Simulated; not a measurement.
# Hf3Br: a trial structure relaxed, part 2 of 3

Aim: relax Hf3Br from this start, Li3N type (P6/mmm, No. 191), and see where it ends.

DFT PBE, scalar-relativistic, plane waves, PAW. The steps go on from the part before.

## (3) Coarse relaxation

input.yaml

```yaml
crystal:
  lattice:
    - [4.6595787878, 0.0, 0.0]
    - [-2.3297893939, 4.0353136012, 0.0]
    - [0.0, 0.0, 4.917701881]
  atoms:
    - { symbol: Hf, position: [0.0, 0.0, 0.5] }
    - { symbol: Hf, position: [0.3333333333, 0.6666666667, 0.0] }
    - { symbol: Hf, position: [0.6666666667, 0.3333333333, 0.0] }
    - { symbol: Br, position: [0.0, 0.0, 0.0] }
basis:
  ecutwfc: 420
kpoints:
  mp_grid: { grid: [6, 6, 4] }
hamiltonian:
  xc: pbe
scf:
  occupations: { method: gaussian, width: 0.1 }
  lower_state_search: "off"
output:
  forces: true
  stress: true
  eigenvalues: true
relax:
  adjacent_minimum: "off"
  f_tol: 0.04
  max_steps: 70
  cell: { stress_tol: 0.4 }
```

Run with:

```
dft run input.yaml --threads 1 --pin off --max-ram 2560MiB --backend cpu --events-out ev --progress --plain --runs-dir out
```

Standard output:

```text
Warning: RAYON_NUM_THREADS=1 ignored (pool sized by the plan → 1); use --threads N
Engine: dft, aarch64-unknown-linux-gnu
Pseudopotentials: kind: paw
Pseudopotential: Hf, paw, valence charge 26, recommended cutoff 420 eV (normal), Hf.paw
Pseudopotential: Br, paw, valence charge 7, recommended cutoff 420 eV (normal), Br.paw
Functional definition: PBE
  parameter kappa = 0.804
  parameter beta = 0.06672455060314922
  exchange = pbe_x(kappa = kappa, mu = beta*pi^2/3)
  correlation = pbe_c(beta = beta)
Crystal: 4 atoms, lattice volume = 92.467 Å³
Basis set: ecut = 420 eV, 1823 PW (Γ), exchange–correlation on 64×64×72 points (8 copies of the dense FFT grid, shifted against one another)
Bands: 51, of which v1, the nominal top of the filled ones, is band 43 counted from 1 (42 counted from 0)
Symmetry: 24 space group operations
Space group: P6/mmm (ITA 191), of the structure as read, at distance tolerance 4.5e-5 Å
k-points: 21 of 144
Non-local potential: Hf, projectors of the file, l = 0: 3, l = 1: 2, l = 2: 2, l = 3: 3
Non-local potential: Br, projectors of the file, l = 0: 2, l = 1: 2, l = 2: 2
PAW form: soft (Blöchl's): semilocal exchange-correlation on the pseudo side does not see the compensation charge
PAW one-centre angular grid: Hf, 590 points (default); XC on 64 Gauss nodes
PAW one-centre angular grid: Br, 110 points (default); XC on 64 Gauss nodes
Initial density: superposition of atomic densities (neutral atoms: chi_scale 0, normalization atom), corrected by the library's trained network
Initial wavefunctions: pseudopotential atomic-orbital guess
Functional: x = pbe(κ = 0.804, μ = 0.2195149727645171), c = pbe(β = 0.06672455060314922)
SCF iter   1: F=—  HF=-49942.253718 eV  |F-HF|=—  |Δ(HF+E_count)|=         —  Δρ=1.08e-2  dr2=2.42e-1  ethr=1.77e-3  ⟨swp⟩=6.1  Hψ=3516  notcnv=0
preconditioner: auto → Kerker (q_TF=auto, 2.690 Å⁻¹)  [metal: Δε(μ)=0.033 eV  Ē_g=17.007 eV  σ=0.100 eV  W_gap=0.18  n_scr=22 (ndim 8)  ℏωp=34.3 eV  f_vac=0.000  D(μ)=6.37/eV (n_scr^D=70)]
SCF iter   2: F=—  HF=-49942.222262 eV  |F-HF|=—  |Δ(HF+E_count)|=   3.15e-2  Δρ=5.53e-3  dr2=5.44e-2  ethr=2.84e-4  ⟨swp⟩=1.0  Hψ=1240  notcnv=0  defer=1
SCF iter   3: F=—  HF=-49942.211359 eV  |F-HF|=—  |Δ(HF+E_count)|=   1.09e-2  Δρ=2.02e-3  dr2=9.08e-3  ethr=6.40e-5  ⟨swp⟩=2.1  Hψ=1514  notcnv=0  defer=1
SCF iter   4: F=—  HF=-49942.210203 eV  |F-HF|=—  |Δ(HF+E_count)|=   1.16e-3  Δρ=1.44e-3  dr2=4.19e-3  ethr=1.07e-5  ⟨swp⟩=2.0  Hψ=1898  notcnv=0  defer=1
SCF iter   5: F=—  HF=-49942.208057 eV  |F-HF|=—  |Δ(HF+E_count)|=   2.15e-3  Δρ=3.96e-4  dr2=2.35e-4  ethr=4.93e-6  ⟨swp⟩=2.1  Hψ=1847  notcnv=0  defer=1
SCF iter   6: F=—  HF=-49942.208047 eV  |F-HF|=—  |Δ(HF+E_count)|=   9.40e-6  Δρ=1.46e-4  dr2=2.17e-5  ethr=2.77e-7  ⟨swp⟩=2.1  Hψ=1929  notcnv=0  defer=1
SCF iter   7: F=—  HF=-49942.208040 eV  |F-HF|=—  |Δ(HF+E_count)|=   7.87e-6  Δρ=6.34e-5  dr2=4.91e-6  ethr=2.56e-8  ⟨swp⟩=2.1  Hψ=1920  notcnv=0  defer=14
SCF iter   8: F=—  HF=-49942.208038 eV  |F-HF|=—  |Δ(HF+E_count)|=   1.59e-6  Δρ=2.89e-5  dr2=9.65e-7  ethr=5.77e-9  ⟨swp⟩=2.7  Hψ=2021  notcnv=0  defer=14
SCF iter   9: F=—  HF=-49942.208037 eV  |F-HF|=—  |Δ(HF+E_count)|=   8.46e-7  Δρ=1.58e-5  dr2=2.89e-7  ethr=1.14e-9  ⟨swp⟩=2.8  Hψ=1952  notcnv=0  defer=14
SCF iter  10: F=-49942.208037 eV  HF=-49942.208037 eV  |F-HF|=7.86e-10  |Δ(HF+E_count)|=   2.45e-8  Δρ=3.78e-6  dr2=1.45e-8  ethr=1.18e-10  ⟨swp⟩=11.0  Hψ=5183  notcnv=0
SCF 1 converged in 10 iterations: F = -49942.208037 eV  dr2 = 1.45e-8
relax step   1: F+E_penalty+E_count = -49942.20803715 eV  Δ(F+E_penalty+E_count) = +0.000e0 eV  max|allowed force component| = 6.476e-17 eV/Å  Δτ_max = 0.0000 Å  P = +11.908 GPa  Ω = 92.467 Å³  (10 SCF iters, dr2 threshold 1.00e-7 eV, accepted)
Crystal: 4 atoms, lattice volume = 102.759 Å³
Basis set: ecut = 420 eV, 2039 PW (Γ), exchange–correlation on 64×64×72 points (8 copies of the dense FFT grid, shifted against one another)
Initial density: handed on by an earlier stage of this run
Initial wavefunctions: those handed on with the density
iter 1 solved again at ethr=7.15e-4 eV; its pass at ethr=3.10e-3 eV (dr2=6.07e-1 eV) is discarded
SCF iter   1: F=—  HF=-49942.865101 eV  |F-HF|=—  |Δ(HF+E_count)|=         —  Δρ=1.26e-2  dr2=6.10e-1  ethr=7.15e-4  ⟨swp⟩=1.0  Hψ=5640  notcnv=0
preconditioner: auto → Kerker (q_TF=auto, 2.643 Å⁻¹)  [metal: Δε(μ)=0.055 eV  Ē_g=16.815 eV  σ=0.100 eV  W_gap=0.29  n_scr=28 (ndim 8)  ℏωp=32.6 eV  f_vac=0.000  D(μ)=5.17/eV (n_scr^D=58)]
SCF iter   2: F=—  HF=-49942.807991 eV  |F-HF|=—  |Δ(HF+E_count)|=   5.71e-2  Δρ=7.46e-3  dr2=2.04e-1  ethr=7.15e-4  ⟨swp⟩=1.0  Hψ=1071  notcnv=0
SCF iter   3: F=—  HF=-49942.779949 eV  |F-HF|=—  |Δ(HF+E_count)|=   2.80e-2  Δρ=1.58e-3  dr2=4.05e-3  ethr=2.40e-4  ⟨swp⟩=2.0  Hψ=1354  notcnv=0
SCF iter   4: F=—  HF=-49942.778175 eV  |F-HF|=—  |Δ(HF+E_count)|=   1.77e-3  Δρ=1.16e-3  dr2=1.91e-3  ethr=4.76e-6  ⟨swp⟩=2.0  Hψ=2126  notcnv=0
SCF iter   5: F=—  HF=-49942.777713 eV  |F-HF|=—  |Δ(HF+E_count)|=   4.63e-4  Δρ=5.31e-4  dr2=5.06e-4  ethr=2.24e-6  ⟨swp⟩=2.0  Hψ=1483  notcnv=0
SCF iter   6: F=—  HF=-49942.777576 eV  |F-HF|=—  |Δ(HF+E_count)|=   1.37e-4  Δρ=1.98e-4  dr2=7.30e-5  ethr=5.96e-7  ⟨swp⟩=2.0  Hψ=1922  notcnv=0
SCF iter   7: F=—  HF=-49942.777545 eV  |F-HF|=—  |Δ(HF+E_count)|=   3.08e-5  Δρ=8.82e-5  dr2=1.43e-5  ethr=8.59e-8  ⟨swp⟩=2.0  Hψ=1747  notcnv=0
SCF iter   8: F=—  HF=-49942.777541 eV  |F-HF|=—  |Δ(HF+E_count)|=   3.46e-6  Δρ=2.88e-5  dr2=1.74e-6  ethr=1.68e-8  ⟨swp⟩=2.0  Hψ=1683  notcnv=0
SCF iter   9: F=-49942.777541 eV  HF=-49942.777542 eV  |F-HF|=2.10e-7  |Δ(HF+E_count)|=   2.92e-7  Δρ=1.34e-5  dr2=2.92e-7  ethr=4.71e-10  ⟨swp⟩=9.6  Hψ=5367  notcnv=0
SCF 2 converged in 9 iterations: F = -49942.777541 eV  dr2 = 2.92e-7
relax step   2: F+E_penalty+E_count = -49942.77754138 eV  Δ(F+E_penalty+E_count) = -5.695e-1 eV  max|allowed force component| = 3.701e-17 eV/Å  Δτ_max = 0.0000 Å  P = +2.184 GPa  Ω = 102.759 Å³  energy of the carried Pulay correction = -2.563e-3 eV  (9 SCF iters, dr2 threshold 4.00e-7 eV, accepted)
Crystal: 4 atoms, lattice volume = 106.318 Å³
Basis set: ecut = 420 eV, 2123 PW (Γ), exchange–correlation on 64×64×72 points (8 copies of the dense FFT grid, shifted against one another)
iter 1 solved again at ethr=1.73e-4 eV; its pass at ethr=3.10e-3 eV (dr2=1.47e-1 eV) is discarded
SCF iter   1: F=—  HF=-49942.883945 eV  |F-HF|=—  |Δ(HF+E_count)|=         —  Δρ=5.89e-3  dr2=1.48e-1  ethr=1.73e-4  ⟨swp⟩=1.6  Hψ=5376  notcnv=0
preconditioner: auto → Kerker (q_TF=auto, 2.628 Å⁻¹)  [metal: Δε(μ)=0.033 eV  Ē_g=12.006 eV  σ=0.100 eV  W_gap=0.19  n_scr=28 (ndim 8)  ℏωp=28.1 eV  f_vac=0.000  D(μ)=5.82/eV (n_scr^D=58)]
SCF iter   2: F=—  HF=-49942.870527 eV  |F-HF|=—  |Δ(HF+E_count)|=   1.34e-2  Δρ=3.42e-3  dr2=4.86e-2  ethr=1.73e-4  ⟨swp⟩=1.0  Hψ=1071  notcnv=0
SCF iter   3: F=—  HF=-49942.864075 eV  |F-HF|=—  |Δ(HF+E_count)|=   6.45e-3  Δρ=7.44e-4  dr2=1.08e-3  ethr=5.71e-5  ⟨swp⟩=2.0  Hψ=1270  notcnv=0
SCF iter   4: F=—  HF=-49942.863796 eV  |F-HF|=—  |Δ(HF+E_count)|=   2.79e-4  Δρ=5.27e-4  dr2=4.75e-4  ethr=1.27e-6  ⟨swp⟩=2.2  Hψ=2015  notcnv=0
SCF iter   5: F=—  HF=-49942.863604 eV  |F-HF|=—  |Δ(HF+E_count)|=   1.92e-4  Δρ=1.75e-4  dr2=8.02e-5  ethr=5.59e-7  ⟨swp⟩=2.1  Hψ=1922  notcnv=0
SCF iter   6: F=—  HF=-49942.863600 eV  |F-HF|=—  |Δ(HF+E_count)|=   3.93e-6  Δρ=5.41e-5  dr2=7.58e-6  ethr=9.43e-8  ⟨swp⟩=2.0  Hψ=1933  notcnv=0
SCF iter   7: F=—  HF=-49942.863599 eV  |F-HF|=—  |Δ(HF+E_count)|=   1.57e-6  Δρ=1.71e-5  dr2=6.49e-7  ethr=8.92e-9  ⟨swp⟩=2.0  Hψ=1696  notcnv=0
SCF iter   8: F=-49942.863599 eV  HF=-49942.863599 eV  |F-HF|=3.02e-7  |Δ(HF+E_count)|=   1.51e-7  Δρ=1.16e-5  dr2=1.30e-7  ethr=4.71e-10  ⟨swp⟩=7.0  Hψ=5106  notcnv=0
SCF 3 converged in 8 iterations: F = -49942.863599 eV  dr2 = 1.30e-7
relax step   3: F+E_penalty+E_count = -49942.86359877 eV  Δ(F+E_penalty+E_count) = -8.606e-2 eV  max|allowed force component| = 3.701e-17 eV/Å  Δτ_max = 0.0000 Å  P = +0.069 GPa  Ω = 106.318 Å³  energy of the carried Pulay correction = -3.412e-3 eV  (8 SCF iters, dr2 threshold 4.00e-7 eV, accepted)
Crystal: 4 atoms, lattice volume = 107.268 Å³
Basis set: ecut = 420 eV, 2135 PW (Γ), exchange–correlation on 64×64×72 points (8 copies of the dense FFT grid, shifted against one another)
iter 1 solved again at ethr=5.61e-5 eV; its pass at ethr=3.10e-3 eV (dr2=4.77e-2 eV) is discarded
SCF iter   1: F=—  HF=-49942.884731 eV  |F-HF|=—  |Δ(HF+E_count)|=         —  Δρ=3.32e-3  dr2=4.75e-2  ethr=5.61e-5  ⟨swp⟩=1.7  Hψ=4742  notcnv=0
preconditioner: auto → Kerker (q_TF=auto, 2.625 Å⁻¹)  [metal: Δε(μ)=0.009 eV  Ē_g=11.989 eV  σ=0.100 eV  W_gap=0.05  n_scr=28 (ndim 8)  ℏωp=28.0 eV  f_vac=0.001  D(μ)=5.49/eV (n_scr^D=58)]
SCF iter   2: F=—  HF=-49942.880683 eV  |F-HF|=—  |Δ(HF+E_count)|=   4.05e-3  Δρ=1.75e-3  dr2=1.34e-2  ethr=5.59e-5  ⟨swp⟩=1.0  Hψ=1072  notcnv=0
SCF iter   3: F=—  HF=-49942.879841 eV  |F-HF|=—  |Δ(HF+E_count)|=   8.42e-4  Δρ=8.55e-4  dr2=1.45e-3  ethr=1.58e-5  ⟨swp⟩=2.0  Hψ=1872  notcnv=0
SCF iter   4: F=—  HF=-49942.878537 eV  |F-HF|=—  |Δ(HF+E_count)|=   1.30e-3  Δρ=4.03e-4  dr2=2.94e-4  ethr=1.70e-6  ⟨swp⟩=2.0  Hψ=1877  notcnv=0
SCF iter   5: F=—  HF=-49942.878455 eV  |F-HF|=—  |Δ(HF+E_count)|=   8.17e-5  Δρ=2.16e-4  dr2=5.81e-5  ethr=3.46e-7  ⟨swp⟩=2.0  Hψ=1995  notcnv=0
SCF iter   6: F=—  HF=-49942.878408 eV  |F-HF|=—  |Δ(HF+E_count)|=   4.70e-5  Δρ=6.58e-5  dr2=7.54e-6  ethr=6.84e-8  ⟨swp⟩=2.0  Hψ=1967  notcnv=0
SCF iter   7: F=—  HF=-49942.878405 eV  |F-HF|=—  |Δ(HF+E_count)|=   3.58e-6  Δρ=3.89e-5  dr2=1.86e-6  ethr=8.87e-9  ⟨swp⟩=2.0  Hψ=1938  notcnv=0
SCF iter   8: F=—  HF=-49942.878403 eV  |F-HF|=—  |Δ(HF+E_count)|=   1.36e-6  Δρ=2.03e-5  dr2=7.43e-7  ethr=2.18e-9  ⟨swp⟩=2.0  Hψ=1897  notcnv=0
SCF iter   9: F=—  HF=-49942.878402 eV  |F-HF|=—  |Δ(HF+E_count)|=   9.25e-7  Δρ=6.79e-6  dr2=6.53e-8  ethr=4.71e-10  ⟨swp⟩=7.1  Hψ=5291  notcnv=0
SCF iter  10: F=-49942.878402 eV  HF=-49942.878402 eV  |F-HF|=1.24e-8  |Δ(HF+E_count)|=   9.06e-8  Δρ=2.37e-6  dr2=7.91e-9  ethr=7.69e-11  ⟨swp⟩=4.7  Hψ=3889  notcnv=0
SCF 4 converged in 10 iterations: F = -49942.878402 eV  dr2 = 7.91e-9
relax step   4: F+E_penalty+E_count = -49942.87840223 eV  Δ(F+E_penalty+E_count) = -1.480e-2 eV  max|allowed force component| = 2.660e-17 eV/Å  Δτ_max = 0.0000 Å  P = -0.256 GPa  Ω = 107.268 Å³  energy of the carried Pulay correction = -3.652e-3 eV  (10 SCF iters, dr2 threshold 4.00e-7 eV, accepted)
Crystal: 4 atoms, lattice volume = 106.985 Å³
iter 1 solved again at ethr=7.88e-8 eV; its pass at ethr=3.10e-3 eV (dr2=6.70e-5 eV) is discarded
SCF iter   1: F=—  HF=-49942.878852 eV  |F-HF|=—  |Δ(HF+E_count)|=         —  Δρ=2.04e-4  dr2=6.14e-5  ethr=7.88e-8  ⟨swp⟩=3.3  Hψ=5397  notcnv=0
preconditioner: auto → Kerker (q_TF=auto, 2.626 Å⁻¹)  [metal: Δε(μ)=0.010 eV  Ē_g=11.998 eV  σ=0.100 eV  W_gap=0.05  n_scr=28 (ndim 8)  ℏωp=28.0 eV  f_vac=0.002  D(μ)=5.56/eV (n_scr^D=58)]
SCF iter   2: F=—  HF=-49942.878827 eV  |F-HF|=—  |Δ(HF+E_count)|=   2.54e-5  Δρ=1.21e-4  dr2=2.26e-5  ethr=7.22e-8  ⟨swp⟩=1.8  Hψ=1096  notcnv=0
SCF iter   3: F=—  HF=-49942.878820 eV  |F-HF|=—  |Δ(HF+E_count)|=   6.16e-6  Δρ=2.41e-5  dr2=8.35e-7  ethr=2.66e-8  ⟨swp⟩=2.0  Hψ=1964  notcnv=0
iter 4 did not close the SCF: its close was put off for the readings that it lacked (scf_convergence_deferred on its scf_iter line)
SCF iter   4: F=-49942.878820 eV  HF=-49942.878820 eV  |F-HF|=6.76e-8  |Δ(HF+E_count)|=   5.42e-7  Δρ=1.44e-5  dr2=3.03e-7  ethr=9.82e-10  ⟨swp⟩=2.0  Hψ=1969  notcnv=0
iter 5 did not close the SCF: its close was put off for the readings that it lacked (scf_convergence_deferred on its scf_iter line)
SCF iter   5: F=-49942.878820 eV  HF=-49942.878820 eV  |F-HF|=9.17e-9  |Δ(HF+E_count)|=   1.91e-8  Δρ=4.31e-6  dr2=3.59e-8  ethr=3.56e-10  ⟨swp⟩=2.0  Hψ=1966  notcnv=0
SCF iter   6: F=-49942.878820 eV  HF=-49942.878820 eV  |F-HF|=9.73e-9  |Δ(HF+E_count)|=  9.24e-10  Δρ=2.09e-6  dr2=8.35e-9  ethr=4.23e-11  ⟨swp⟩=2.0  Hψ=3941  notcnv=0
SCF 5 converged in 6 iterations: F = -49942.878820 eV  dr2 = 8.35e-9
relax step   5: F+E_penalty+E_count = -49942.87881983 eV  Δ(F+E_penalty+E_count) = -4.176e-4 eV  max|allowed force component| = 1.850e-17 eV/Å  Δτ_max = 0.0000 Å  P = -0.058 GPa  Ω = 106.985 Å³  energy of the carried Pulay correction = -3.591e-3 eV  (6 SCF iters, dr2 threshold 4.00e-7 eV, accepted)
Basis set: ecut = 420 eV, 2135 PW (Γ), exchange–correlation on 72×72×72 points (8 copies of the dense FFT grid, shifted against one another)
Initial wavefunctions: pseudopotential atomic-orbital guess (no wavefunctions were taken with the density)
iter 1 solved again at ethr=1.48e-7 eV; its pass at ethr=3.10e-3 eV (dr2=1.26e-4 eV) is discarded
SCF iter   1: F=—  HF=-49942.882874 eV  |F-HF|=—  |Δ(HF+E_count)|=         —  Δρ=2.12e-4  dr2=7.67e-6  ethr=1.48e-7  ⟨swp⟩=4.0  Hψ=6768  notcnv=0
preconditioner: auto → Kerker (q_TF=auto, 2.626 Å⁻¹)  [metal: Δε(μ)=0.009 eV  Ē_g=11.998 eV  σ=0.100 eV  W_gap=0.05  n_scr=28 (ndim 8)  ℏωp=28.0 eV  f_vac=0.002  D(μ)=5.56/eV (n_scr^D=58)]
SCF iter   2: F=—  HF=-49942.882879 eV  |F-HF|=—  |Δ(HF+E_count)|=   4.91e-6  Δρ=1.16e-4  dr2=2.49e-6  ethr=9.02e-9  ⟨swp⟩=2.4  Hψ=1806  notcnv=0
SCF iter   3: F=—  HF=-49942.882880 eV  |F-HF|=—  |Δ(HF+E_count)|=   1.48e-6  Δρ=1.22e-5  dr2=9.09e-8  ethr=2.93e-9  ⟨swp⟩=2.0  Hψ=1948  notcnv=0
SCF iter   4: F=—  HF=-49942.882880 eV  |F-HF|=—  |Δ(HF+E_count)|=   1.45e-7  Δρ=4.50e-6  dr2=2.72e-8  ethr=1.07e-10  ⟨swp⟩=2.6  Hψ=2012  notcnv=0
SCF iter   5: F=—  HF=-49942.882880 eV  |F-HF|=—  |Δ(HF+E_count)|=   6.45e-9  Δρ=1.47e-6  dr2=3.55e-9  ethr=3.20e-11  ⟨swp⟩=2.0  Hψ=1967  notcnv=0
SCF iter   6: F=-49942.882880 eV  HF=-49942.882880 eV  |F-HF|=1.82e-9  |Δ(HF+E_count)|=  3.64e-11  Δρ=6.63e-7  dr2=8.30e-10  ethr=3.01e-12  ⟨swp⟩=6.4  Hψ=4642  notcnv=0
SCF 6 converged in 6 iterations: F = -49942.882880 eV  dr2 = 8.30e-10
relax step   6: F+E_penalty+E_count = -49942.88288012 eV  Δ(F+E_penalty+E_count) = -4.060e-3 eV  max|allowed force component| = 2.776e-17 eV/Å  Δτ_max = 0.0000 Å  P = -0.030 GPa  Ω = 106.985 Å³  stress off target by 6.64e-2 GPa  SCF on the basis re-selected at this cell (its energy is not comparable with the rows above)  (6 SCF iters)
basis re-selected at this cell: Δ(F+E_penalty+E_count) = -4.060e-3 eV, ΔP = +0.028 GPa vs the last step (what re-selecting the basis moved, of the pressure what is left beyond the Pulay correction that the steps carried, after the strain that the cell walked since its last selection, with what the two solves' SCF thresholds leave and, on support functions, any second-order correction that the steps lacked; it is no measure of the basis error at this ecutwfc). The dense FFT grid was sized anew with the basis: this SCF ran on 36×36×36 points, the steps before it on 32×32×36, so part of this shift can come from that change (see relax.cell in the input reference). This SCF's stress stands 6.64e-2 GPa from its target on what of the cell is left free (relax.cell.stress_tol is 4.00e-1 GPa) and its largest allowed force component is 2.78e-17 eV/Å (relax.f_tol is 4.00e-2 eV/Å): within both
SCF converged after 6 iterations
Free energy (F): -49942.882880 eV
Harris-Foulkes:  -49942.882880 eV  (|F-HF|=1.82e-9)
Internal energy: -49942.855100 eV  (E = F + TS)
E sigma→0 (E₀):  -49942.868990 eV
Entropy (-TS):   -0.027780 eV (-6.945 meV/atom)
Fermi energy:    14.066562 eV
--- Per-component energies (eV) ---
  E_band       = -364.649771
  E_kinetic    = 1403.641870
  E_local      = -19243.505856  (includes V_loc(G=0)·N_el)
  E_nonlocal   = -3663.679259
  E_hartree    = 8887.693532
  E_xc         = -1161.064741
  E_vxc        = -897.849874  (∫ρ·V_xc dr)
  E_paw        = -23027.526744  (= ΣΔE_a)
  E_vpaw       = 4261.356824  (= ΣTr[D̂ρ^β])
  E_aug_tail   = -0.000004  (compensation charges beyond the density's cutoff)
  E_ewald      = -13138.413899
  E_smearing   = -0.027780  (= −TS)
  E_closure    = 0.000000  (closes the sum)
  Σ components = -49942.882880   (vs F -49942.882880, Δ=0.00e0)
--- Forces (eV/Å), atoms counted from 1 ---
  atom   1  Hf     0.00000000     0.00000000     0.00000000
  atom   2  Hf     0.00000000     0.00000000     0.00000000
  atom   3  Hf    -0.00000000    -0.00000000     0.00000000
  atom   4  Br    -0.00000000     0.00000000     0.00000000
  max |Σ_I F_I| component: 4.63e-18 eV/Å
--- Stress (GPa, compression-positive) ---
       -0.012355      -0.000000       0.000000
       -0.000000      -0.012355       0.000000
        0.000000       0.000000      -0.066382
  P = ⅓ Tr σ = -0.0304 GPa (-0.304 kbar)
--- Band table (eV; the first three rows and the last of 21) ---
  k-point 0: bands = ["-49.1141", "-48.2301", "-48.1396", "-17.9356", "-17.7076", "-17.7076", "-17.1247", "-17.1247", "-17.0157", "-16.8662", "-16.5253", "-16.5253", "-4.8444", "0.8601", "0.8613", "0.9192", "0.9339", "0.9339", "0.9465", "0.9465", "1.7606", "1.7831", "1.7831", "1.8004", "1.8106", "1.8106", "1.8403", "1.8403", "1.8525", "1.8529", "1.8529", "1.8530", "1.9378", "1.9400", "6.8757", "6.8757", "7.8647", "9.6183", "12.8896", "13.3272", "13.3272", "13.8856", "13.8856", "14.3288", "14.3288", "15.5872", "15.5872", "15.7094", "16.2370", "17.6188", "18.2477"]
  k-point 1: bands = ["-49.1141", "-48.2301", "-48.1396", "-17.9519", "-17.7066", "-17.7066", "-17.1246", "-17.1246", "-17.0189", "-16.8671", "-16.5259", "-16.5259", "-4.5981", "0.8602", "0.8613", "0.9339", "0.9339", "0.9430", "0.9502", "0.9502", "1.7598", "1.7834", "1.7834", "1.8001", "1.8107", "1.8107", "1.8403", "1.8403", "1.8529", "1.8530", "1.8531", "1.8531", "1.9378", "1.9400", "6.4846", "6.7201", "6.7201", "10.1257", "12.8230", "13.3134", "13.3134", "14.0585", "14.0585", "14.7399", "14.7399", "15.4035", "16.0877", "16.0877", "16.2162", "17.4607", "17.4607"]
  k-point 2: bands = ["-49.1141", "-48.2301", "-48.1396", "-17.9680", "-17.7055", "-17.7055", "-17.1244", "-17.1244", "-17.0219", "-16.8680", "-16.5264", "-16.5264", "-4.3295", "0.8603", "0.8613", "0.9339", "0.9339", "0.9540", "0.9540", "0.9773", "1.7586", "1.7837", "1.7837", "1.7998", "1.8107", "1.8107", "1.8402", "1.8402", "1.8530", "1.8532", "1.8532", "1.8536", "1.9378", "1.9400", "5.4034", "6.5777", "6.5777", "11.2730", "11.6010", "13.0216", "13.0216", "14.8474", "14.8474", "15.0451", "15.3432", "15.3432", "16.2325", "16.2325", "16.7737", "16.7737", "17.0221"]
  k-point 20: bands = ["-49.1141", "-48.1850", "-48.1850", "-17.9773", "-17.7084", "-17.7084", "-17.2097", "-16.9434", "-16.9434", "-16.8318", "-16.8318", "-16.4336", "-4.1795", "0.8606", "0.8606", "0.9339", "0.9339", "0.9539", "0.9539", "0.9811", "1.7774", "1.7774", "1.7830", "1.7924", "1.7924", "1.8190", "1.8235", "1.8508", "1.8508", "1.8688", "1.8851", "1.8851", "1.8979", "1.8979", "5.3732", "6.5085", "6.5085", "12.6386", "12.7382", "12.7382", "12.7966", "12.7966", "13.3512", "15.0012", "15.0012", "15.1687", "15.1687", "16.6961", "17.2579", "17.2579", "17.7439"]
--- Relaxed structure (5 steps of the walk, 5 accepted, 1 SCFs on fresh bases) ---
  F+E_penalty+E_count = -49942.88288012 eV   max|allowed force component| = 2.776e-17 eV/Å   (the final SCF, on the basis selected at the relaxed cell)
  cell:  # Å, volume = 106.9846 Å³
    - [5.031671052929483, -1.9465562426123758e-51, 0.0]
    - [-2.5158355264647416, 4.357554955323727, 0.0]
    - [0.0, 0.0, 4.879398311306917]
  atoms:
    - { symbol: Hf, position: [7.173055851205647e-36, 7.457327572314087e-36, 0.5] }
    - { symbol: Hf, position: [0.3333333333333333, 0.6666666666666667, 0.0] }
    - { symbol: Hf, position: [0.6666666666666667, 0.3333333333333333, 0.0] }
    - { symbol: Br, position: [-2.4994471646657425e-35, -1.6406120659090975e-35, 0.0] }
```

It took 43 s on 1 thread of Arm Neoverse V2, shared host; peak memory 0.41 GiB.

Relaxation path:

| step | energy from step 1 (eV/cell) | largest force component (eV/Å) | pressure (GPa) | volume (Å³) |
| --- | --- | --- | --- | --- |
| 1 | 0.0000 | 0.0000 | 11.91 | 92.47 |
| 2 | -0.5695 | 0.0000 | 2.18 | 102.76 |
| 3 | -0.6556 | 0.0000 | 0.07 | 106.32 |
| 4 | -0.6704 | 0.0000 | -0.26 | 107.27 |
| 5 | -0.6708 | 0.0000 | -0.06 | 106.98 |
| 6 | -0.6748 | 0.0000 | -0.03 | 106.98 |

Step 1 is the start. Step 6 repeats the geometry before it on a plane-wave basis chosen anew for that cell, so its energy need not be comparable with the rows above.

|  | before | after | change |
| --- | --- | --- | --- |
| a (Å) | 4.660 | 5.032 | +8.0 % |
| b (Å) | 4.660 | 5.032 | +8.0 % |
| c (Å) | 4.918 | 4.879 | -0.8 % |
| volume (Å³/atom) | 23.12 | 26.75 | +15.7 % |
| shortest distance (Å) | 2.459 | 2.440 | -0.8 % |
| space group (0.01 Å) | P6/mmm | P6/mmm | same |

The run keeps the 24 symmetry operations of the start, so it could not have lowered the symmetry.

(Continued in part 3 of 3.)
